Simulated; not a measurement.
# CaSc: candidate structures, part 3 of 3

2 trial structures of CaSc are relaxed, then compared.

DFT PBE, scalar-relativistic, plane waves, PAW. The steps go on from the part before.

### Step 9. Full relaxation (candidate B)

The input, input.yaml:

```yaml
crystal:
  lattice:
    - [3.4827604403, 0.0, 0.0]
    - [0.0, 3.4827604403, 0.0]
    - [0.0, 0.0, 5.2332552163]
  atoms:
    - { symbol: Ca, position: [0.0, 0.0, 0.0] }
    - { symbol: Sc, position: [0.5, 0.5, 0.5] }
basis:
  ecutwfc: 420
kpoints:
  mp_grid: { grid: [16, 16, 12] }
hamiltonian:
  xc: pbe
scf:
  occupations: { method: gaussian, width: 0.1 }
output:
  forces: true
  stress: true
  eigenvalues: true
relax:
  adjacent_minimum: "off"
  f_tol: 0.01
  max_steps: 80
  cell: { stress_tol: 0.05 }
```

The run is started by

```console
$ dft run input.yaml --threads 1 --pin off --max-ram 2560MiB --backend cpu --events-out ev --progress --plain --runs-dir out
```

Output:

```text
Warning: RAYON_NUM_THREADS=1 ignored (pool sized by the plan → 1); use --threads N
Engine: dft, aarch64-unknown-linux-gnu
Pseudopotentials: kind: paw
Pseudopotential: Ca, paw, valence charge 10, recommended cutoff 420 eV (normal), Ca.paw
Pseudopotential: Sc, paw, valence charge 11, recommended cutoff 420 eV (normal), Sc.paw
Functional definition: PBE
  parameter kappa = 0.804
  parameter beta = 0.06672455060314922
  exchange = pbe_x(kappa = kappa, mu = beta*pi^2/3)
  correlation = pbe_c(beta = beta)
Crystal: 2 atoms, lattice volume = 63.477 Å³
Basis set: ecut = 420 eV, 1245 PW (Γ), exchange–correlation on 48×48×72 points (8 copies of the dense FFT grid, shifted against one another)
Bands: 15, of which v1, the nominal top of the filled ones, is band 11 counted from 1 (10 counted from 0)
Symmetry: 16 space group operations
Space group: P4/mmm (ITA 123), of the structure as read, at distance tolerance 4.0e-5 Å
k-points: 315 of 3072
Non-local potential: Ca, projectors of the file, l = 0: 3, l = 1: 2, l = 2: 2
Non-local potential: Sc, projectors of the file, l = 0: 3, l = 1: 2, l = 2: 3, l = 3: 1
PAW form: soft (Blöchl's): semilocal exchange-correlation on the pseudo side does not see the compensation charge
PAW one-centre angular grid: Ca, 110 points (default); XC on 64 Gauss nodes
PAW one-centre angular grid: Sc, 590 points (default); XC on 64 Gauss nodes
Initial density: superposition of atomic densities (neutral atoms: chi_scale 0, normalization atom), corrected by the library's trained network
Initial wavefunctions: pseudopotential atomic-orbital guess
Functional: x = pbe(κ = 0.804, μ = 0.2195149727645171), c = pbe(β = 0.06672455060314922)
SCF iter   1: F=—  HF=-3952.103924 eV  |F-HF|=—  |Δ(HF+E_count)|=         —  Δρ=1.63e-3  dr2=1.03e-3  ethr=1.77e-3  ⟨swp⟩=5.6  Hψ=27891  notcnv=0
preconditioner: auto → Kerker (q_TF=auto, 2.269 Å⁻¹)  [metal: Δε(μ)=0.002 eV  Ē_g=2.372 eV  σ=0.100 eV  W_gap=0.01  n_scr=14 (ndim 8)  ℏωp=10.4 eV  f_vac=0.000  D(μ)=5.93/eV (n_scr^D=74)]
SCF iter   2: F=—  HF=-3952.104433 eV  |F-HF|=—  |Δ(HF+E_count)|=   5.09e-4  Δρ=9.61e-4  dr2=5.71e-4  ethr=4.91e-6  ⟨swp⟩=1.5  Hψ=7486  notcnv=0
SCF iter   3: F=—  HF=-3952.104547 eV  |F-HF|=—  |Δ(HF+E_count)|=   1.14e-4  Δρ=4.79e-4  dr2=1.87e-4  ethr=2.72e-6  ⟨swp⟩=2.0  Hψ=5755  notcnv=0
SCF iter   4: F=—  HF=-3952.104567 eV  |F-HF|=—  |Δ(HF+E_count)|=   1.97e-5  Δρ=1.92e-4  dr2=7.02e-5  ethr=8.90e-7  ⟨swp⟩=1.0  Hψ=4725  notcnv=0
SCF iter   5: F=—  HF=-3952.104474 eV  |F-HF|=—  |Δ(HF+E_count)|=   9.24e-5  Δρ=1.19e-4  dr2=2.84e-5  ethr=3.34e-7  ⟨swp⟩=1.0  Hψ=4725  notcnv=0
SCF iter   6: F=—  HF=-3952.104471 eV  |F-HF|=—  |Δ(HF+E_count)|=   3.73e-6  Δρ=3.55e-5  dr2=3.04e-6  ethr=1.35e-7  ⟨swp⟩=1.6  Hψ=5022  notcnv=0
SCF iter   7: F=—  HF=-3952.104470 eV  |F-HF|=—  |Δ(HF+E_count)|=   4.55e-7  Δρ=1.13e-5  dr2=2.18e-7  ethr=1.45e-8  ⟨swp⟩=1.7  Hψ=5028  notcnv=0
SCF iter   8: F=-3952.104470 eV  HF=-3952.104470 eV  |F-HF|=1.07e-8  |Δ(HF+E_count)|=   2.51e-8  Δρ=2.81e-6  dr2=1.29e-8  ethr=4.76e-10  ⟨swp⟩=3.9  Hψ=13423  notcnv=0
SCF 1 converged in 8 iterations: F = -3952.104470 eV  dr2 = 1.29e-8
relax step   1: F+E_penalty+E_count = -3952.10447003 eV  Δ(F+E_penalty+E_count) = +0.000e0 eV  max|allowed force component| = 1.726e-31 eV/Å  Δτ_max = 0.0000 Å  P = +0.110 GPa  Ω = 63.477 Å³  (8 SCF iters, dr2 threshold 1.00e-7 eV, accepted)
Crystal: 2 atoms, lattice volume = 63.648 Å³
Basis set: ecut = 420 eV, 1253 PW (Γ), exchange–correlation on 48×48×72 points (8 copies of the dense FFT grid, shifted against one another)
Initial density: handed on by an earlier stage of this run
Initial wavefunctions: those handed on with the density
iter 1 solved again at ethr=1.42e-7 eV; its pass at ethr=3.10e-3 eV (dr2=2.98e-5 eV) is discarded
SCF iter   1: F=—  HF=-3952.104720 eV  |F-HF|=—  |Δ(HF+E_count)|=         —  Δρ=1.33e-4  dr2=1.93e-5  ethr=1.42e-7  ⟨swp⟩=2.1  Hψ=30432  notcnv=0
preconditioner: auto → Kerker (q_TF=auto, 2.268 Å⁻¹)  [metal: Δε(μ)=0.001 eV  Ē_g=2.363 eV  σ=0.100 eV  W_gap=0.01  n_scr=14 (ndim 8)  ℏωp=10.4 eV  f_vac=0.000  D(μ)=6.00/eV (n_scr^D=74)]
SCF iter   2: F=—  HF=-3952.104630 eV  |F-HF|=—  |Δ(HF+E_count)|=   8.99e-5  Δρ=8.12e-5  dr2=4.08e-6  ethr=9.18e-8  ⟨swp⟩=1.8  Hψ=5247  notcnv=0
SCF iter   3: F=—  HF=-3952.104630 eV  |F-HF|=—  |Δ(HF+E_count)|=   8.18e-9  Δρ=3.86e-5  dr2=1.58e-6  ethr=1.95e-8  ⟨swp⟩=2.3  Hψ=7353  notcnv=0
SCF iter   4: F=-3952.104630 eV  HF=-3952.104630 eV  |F-HF|=3.22e-9  |Δ(HF+E_count)|=   4.60e-8  Δρ=8.08e-6  dr2=4.88e-8  ethr=6.02e-10  ⟨swp⟩=3.0  Hψ=16231  notcnv=0
SCF 2 converged in 4 iterations: F = -3952.104630 eV  dr2 = 4.88e-8
relax step   2: F+E_penalty+E_count = -3952.10463028 eV  Δ(F+E_penalty+E_count) = -1.602e-4 eV  max|allowed force component| = 1.972e-31 eV/Å  Δτ_max = 0.0000 Å  P = +0.028 GPa  Ω = 63.648 Å³  energy of the carried Pulay correction = -1.341e-5 eV  (4 SCF iters, dr2 threshold 1.26e-7 eV, accepted)
Crystal: 2 atoms, lattice volume = 63.787 Å³
iter 1 solved again at ethr=3.48e-7 eV; its pass at ethr=3.10e-3 eV (dr2=7.30e-5 eV) is discarded
SCF iter   1: F=—  HF=-3952.104831 eV  |F-HF|=—  |Δ(HF+E_count)|=         —  Δρ=2.31e-4  dr2=3.06e-5  ethr=3.48e-7  ⟨swp⟩=2.1  Hψ=30628  notcnv=0
preconditioner: auto → Kerker (q_TF=auto, 2.267 Å⁻¹)  [metal: Δε(μ)=0.001 eV  Ē_g=2.362 eV  σ=0.100 eV  W_gap=0.00  n_scr=14 (ndim 8)  ℏωp=10.4 eV  f_vac=0.000  D(μ)=5.98/eV (n_scr^D=74)]
SCF iter   2: F=—  HF=-3952.104745 eV  |F-HF|=—  |Δ(HF+E_count)|=   8.66e-5  Δρ=1.44e-4  dr2=1.19e-5  ethr=1.45e-7  ⟨swp⟩=1.4  Hψ=4889  notcnv=0
SCF iter   3: F=—  HF=-3952.104746 eV  |F-HF|=—  |Δ(HF+E_count)|=   1.64e-6  Δρ=6.32e-5  dr2=4.64e-6  ethr=5.66e-8  ⟨swp⟩=2.2  Hψ=6483  notcnv=0
SCF iter   4: F=—  HF=-3952.104746 eV  |F-HF|=—  |Δ(HF+E_count)|=   4.49e-7  Δρ=1.52e-5  dr2=1.59e-7  ethr=2.21e-8  ⟨swp⟩=1.9  Hψ=5639  notcnv=0
SCF iter   5: F=-3952.104746 eV  HF=-3952.104746 eV  |F-HF|=7.52e-10  |Δ(HF+E_count)|=   4.26e-9  Δρ=4.95e-6  dr2=6.88e-9  ethr=1.69e-10  ⟨swp⟩=4.5  Hψ=17597  notcnv=0
SCF 3 converged in 5 iterations: F = -3952.104746 eV  dr2 = 6.88e-9
relax step   3: F+E_penalty+E_count = -3952.10474578 eV  Δ(F+E_penalty+E_count) = -1.155e-4 eV  max|allowed force component| = 1.479e-31 eV/Å  Δτ_max = 0.0000 Å  P = -0.041 GPa  Ω = 63.787 Å³  energy of the carried Pulay correction = -2.423e-5 eV  (5 SCF iters, dr2 threshold 3.55e-8 eV, accepted)
Crystal: 2 atoms, lattice volume = 63.687 Å³
iter 1 solved again at ethr=2.45e-7 eV; its pass at ethr=3.10e-3 eV (dr2=5.14e-5 eV) is discarded
SCF iter   1: F=—  HF=-3952.104895 eV  |F-HF|=—  |Δ(HF+E_count)|=         —  Δρ=1.96e-4  dr2=2.51e-5  ethr=2.45e-7  ⟨swp⟩=2.1  Hψ=30551  notcnv=0
preconditioner: auto → Kerker (q_TF=auto, 2.268 Å⁻¹)  [metal: Δε(μ)=0.001 eV  Ē_g=2.366 eV  σ=0.100 eV  W_gap=0.01  n_scr=14 (ndim 8)  ℏωp=10.4 eV  f_vac=0.000  D(μ)=5.96/eV (n_scr^D=74)]
SCF iter   2: F=—  HF=-3952.104809 eV  |F-HF|=—  |Δ(HF+E_count)|=   8.56e-5  Δρ=1.10e-4  dr2=6.57e-6  ethr=1.20e-7  ⟨swp⟩=1.6  Hψ=5034  notcnv=0
SCF iter   3: F=—  HF=-3952.104810 eV  |F-HF|=—  |Δ(HF+E_count)|=   3.79e-7  Δρ=5.54e-5  dr2=2.89e-6  ethr=3.13e-8  ⟨swp⟩=2.2  Hψ=6439  notcnv=0
SCF iter   4: F=—  HF=-3952.104810 eV  |F-HF|=—  |Δ(HF+E_count)|=   6.29e-8  Δρ=1.23e-5  dr2=1.38e-7  ethr=1.38e-8  ⟨swp⟩=1.9  Hψ=5505  notcnv=0
SCF iter   5: F=-3952.104810 eV  HF=-3952.104810 eV  |F-HF|=1.39e-9  |Δ(HF+E_count)|=  4.59e-11  Δρ=3.65e-6  dr2=6.00e-9  ethr=4.77e-11  ⟨swp⟩=2.6  Hψ=17441  notcnv=0
SCF 4 converged in 5 iterations: F = -3952.104810 eV  dr2 = 6.00e-9
relax step   4: F+E_penalty+E_count = -3952.10480974 eV  Δ(F+E_penalty+E_count) = -6.397e-5 eV  max|allowed force component| = 9.417e-30 eV/Å  Δτ_max = 0.0000 Å  P = -0.001 GPa  Ω = 63.687 Å³  energy of the carried Pulay correction = -1.633e-5 eV  (5 SCF iters, dr2 threshold 1.00e-8 eV, accepted)
Initial wavefunctions: pseudopotential atomic-orbital guess (no wavefunctions were taken with the density)
iter 1 solved again at ethr=3.15e-6 eV; its pass at ethr=3.10e-3 eV (dr2=6.61e-4 eV) is discarded
SCF iter   1: F=—  HF=-3952.104912 eV  |F-HF|=—  |Δ(HF+E_count)|=         —  Δρ=1.02e-5  dr2=1.01e-8  ethr=3.15e-6  ⟨swp⟩=1.9  Hψ=35823  notcnv=0
eigensolver tolerance schedule: the retry pair's looser diagonalisation over-reported the residual by 65108.28 of it (diagonalisation noise at an unbounded share of the residual, at the tolerance the schedule requests for it); recorded, not acted on — ethr = c·dr2/N_el stays at c = 1.0e-1
preconditioner: auto → Kerker (q_TF=auto, 2.268 Å⁻¹)  [metal: Δε(μ)=0.000 eV  Ē_g=2.366 eV  σ=0.100 eV  W_gap=0.00  n_scr=14 (ndim 8)  ℏωp=10.4 eV  f_vac=0.000  D(μ)=5.96/eV (n_scr^D=74)]
SCF iter   2: F=—  HF=-3952.104826 eV  |F-HF|=—  |Δ(HF+E_count)|=   8.61e-5  Δρ=5.53e-6  dr2=4.48e-9  ethr=4.83e-11  ⟨swp⟩=3.1  Hψ=11499  notcnv=0
SCF iter   3: F=—  HF=-3952.104826 eV  |F-HF|=—  |Δ(HF+E_count)|=   3.35e-8  Δρ=1.24e-6  dr2=7.38e-10  ethr=2.13e-11  ⟨swp⟩=2.0  Hψ=5814  notcnv=0
SCF iter   4: F=—  HF=-3952.104826 eV  |F-HF|=—  |Δ(HF+E_count)|=  4.67e-10  Δρ=4.30e-7  dr2=4.67e-11  ethr=3.52e-12  ⟨swp⟩=2.6  Hψ=7479  notcnv=0
SCF iter   5: F=-3952.104826 eV  HF=-3952.104826 eV  |F-HF|=1.36e-11  |Δ(HF+E_count)|=  7.23e-11  Δρ=1.72e-7  dr2=9.63e-12  ethr=1.00e-12  ⟨swp⟩=5.0  Hψ=17227  notcnv=0
SCF 5 converged in 5 iterations: F = -3952.104826 eV  dr2 = 9.63e-12
relax step   5: F+E_penalty+E_count = -3952.10482597 eV  Δ(F+E_penalty+E_count) = -1.623e-5 eV  max|allowed force component| = 2.958e-30 eV/Å  Δτ_max = 0.0000 Å  P = -0.001 GPa  Ω = 63.687 Å³  stress off target by 8.32e-3 GPa  SCF on the basis re-selected at this cell (its energy is not comparable with the rows above)  (5 SCF iters)
basis re-selected at this cell: Δ(F+E_penalty+E_count) = -1.623e-5 eV, ΔP = -0.000 GPa vs the last step (what re-selecting the basis moved, of the pressure what is left beyond the Pulay correction that the steps carried, after the strain that the cell walked since its last selection, with what the two solves' SCF thresholds leave and, on support functions, any second-order correction that the steps lacked; it is no measure of the basis error at this ecutwfc). This SCF's stress stands 8.32e-3 GPa from its target on what of the cell is left free (relax.cell.stress_tol is 5.00e-2 GPa) and its largest allowed force component is 2.96e-30 eV/Å (relax.f_tol is 1.00e-2 eV/Å): within both
SCF converged after 5 iterations
Free energy (F): -3952.104826 eV
Harris-Foulkes:  -3952.104826 eV  (|F-HF|=1.36e-11)
Internal energy: -3952.075027 eV  (E = F + TS)
E sigma→0 (E₀):  -3952.089927 eV
Entropy (-TS):   -0.029799 eV (-14.899 meV/atom)
Fermi energy:    6.911360 eV
--- Per-component energies (eV) ---
  E_band       = -349.195279
  E_kinetic    = 535.780509
  E_local      = -1713.625920  (includes V_loc(G=0)·N_el)
  E_nonlocal   = 147.436251
  E_hartree    = 579.765395
  E_xc         = -239.689863
  E_vxc        = -297.806955  (∫ρ·V_xc dr)
  E_paw        = -1813.761928  (= ΣΔE_a)
  E_vpaw       = -180.509955  (= ΣTr[D̂ρ^β])
  E_aug_tail   = 0.000004  (compensation charges beyond the density's cutoff)
  E_ewald      = -1447.979476
  E_smearing   = -0.029799  (= −TS)
  E_closure    = 0.000000  (closes the sum)
  Σ components = -3952.104826   (vs F -3952.104826, Δ=0.00e0)
--- Forces (eV/Å), atoms counted from 1 ---
  atom   1  Ca    -0.00000000     0.00000000     0.00000000
  atom   2  Sc    -0.00000000     0.00000000     0.00000000
  max |Σ_I F_I| component: 6.71e-30 eV/Å
--- Stress (GPa, compression-positive) ---
       -0.006337       0.000000       0.000000
        0.000000      -0.006337       0.000000
        0.000000       0.000000       0.008316
  P = ⅓ Tr σ = -0.0015 GPa (-0.015 kbar)
--- Band table (eV; the first three rows and the last of 315) ---
  k-point 0: bands = ["-43.2493", "-34.2267", "-21.8709", "-21.7881", "-21.7881", "-15.2162", "-15.1539", "-15.1539", "2.3458", "5.8366", "6.7765", "7.8202", "8.5549", "8.5549", "8.9657"]
  k-point 1: bands = ["-43.2493", "-34.2267", "-21.8709", "-21.7881", "-21.7881", "-15.2166", "-15.1540", "-15.1540", "2.3900", "5.7667", "6.7906", "7.7827", "8.5655", "8.5655", "8.9378"]
  k-point 2: bands = ["-43.2493", "-34.2267", "-21.8708", "-21.7880", "-21.7880", "-15.2179", "-15.1540", "-15.1540", "2.5213", "5.5535", "6.8306", "7.7182", "8.5957", "8.5957", "8.8604"]
  k-point 314: bands = ["-43.2322", "-34.1840", "-21.8842", "-21.8842", "-21.8486", "-15.3663", "-15.3663", "-15.1653", "6.3742", "6.9205", "7.1329", "7.1329", "7.8049", "7.8049", "8.4199"]
--- Relaxed structure (4 steps of the walk, 4 accepted, 1 SCFs on fresh bases) ---
  F+E_penalty+E_count = -3952.10482597 eV   max|allowed force component| = 2.958e-30 eV/Å   (the final SCF, on the basis selected at the relaxed cell)
  cell:  # Å, volume = 63.6875 Å³
    - [3.473500355432804, 4.2036936326030114e-35, 0.0]
    - [4.3350590586218556e-35, 3.473500355432804, 0.0]
    - [0.0, 0.0, 5.278607527603114]
  atoms:
    - { symbol: Ca, position: [4.320230446062265e-37, -4.320230446062265e-37, 0.0] }
    - { symbol: Sc, position: [0.5, 0.5, 0.5] }
```

Run time: 78 s. Hardware: 1 thread of Arm Neoverse V1, shared host; peak memory 0.54 GiB.

The steps of the relaxation:

```csv
step,energy from step 1 (eV/cell),largest force component (eV/Å),pressure (GPa),volume (Å³)
1,0.0000,0.0000,0.11,63.48
2,-0.0002,0.0000,0.03,63.65
3,-0.0003,0.0000,-0.04,63.79
4,-0.0003,0.0000,0.00,63.69
5,-0.0004,0.0000,0.00,63.69
```

Step 1 is the start. Step 5 repeats the geometry before it on a plane-wave basis chosen anew for that cell, so its energy need not be comparable with the rows above.

|  | before | after | change |
| --- | --- | --- | --- |
| a (Å) | 3.483 | 3.474 | -0.3 % |
| b (Å) | 3.483 | 3.474 | -0.3 % |
| c (Å) | 5.233 | 5.279 | +0.9 % |
| volume (Å³/atom) | 31.74 | 31.84 | +0.3 % |
| shortest distance (Å) | 3.483 | 3.474 | -0.3 % |
| space group (0.01 Å) | P4/mmm | P4/mmm | same |

Forces and stress were held to the start's 16 operations: a distortion of lower symmetry was not tested.

### Step 10. What came out

What follows sums up all 3 parts. Changes of volume or cell count from the first structure of part 1.

Formation energies count from the elements, computed with the same settings in runs not shown here.

```
candidate                                   start  space group at the end  atoms  volume (Å³/atom)  energy above the lowest (meV/atom)  gap on the mesh (eV)  formation energy (eV/atom)
        B              FeS type (P4/nmm, No. 129)                  P4/mmm      2             31.84                                 0.0                  0.00                      +0.291
        A  caesium chloride type (Pm-3m, No. 221)                   Pm-3m      2             31.51                                11.8                  0.00                      +0.303
```

**Reading.** The lowest is B, in P4/mmm; A follows 12 meV/atom higher. The ranking holds among these candidates alone. Candidate B ended in another space group than at the start: P4/nmm to P4/mmm. The lowest formation energy here, +0.29 eV/atom, is positive, so the elements lie lower than the structures tried; another structure of the compound can lie lower.
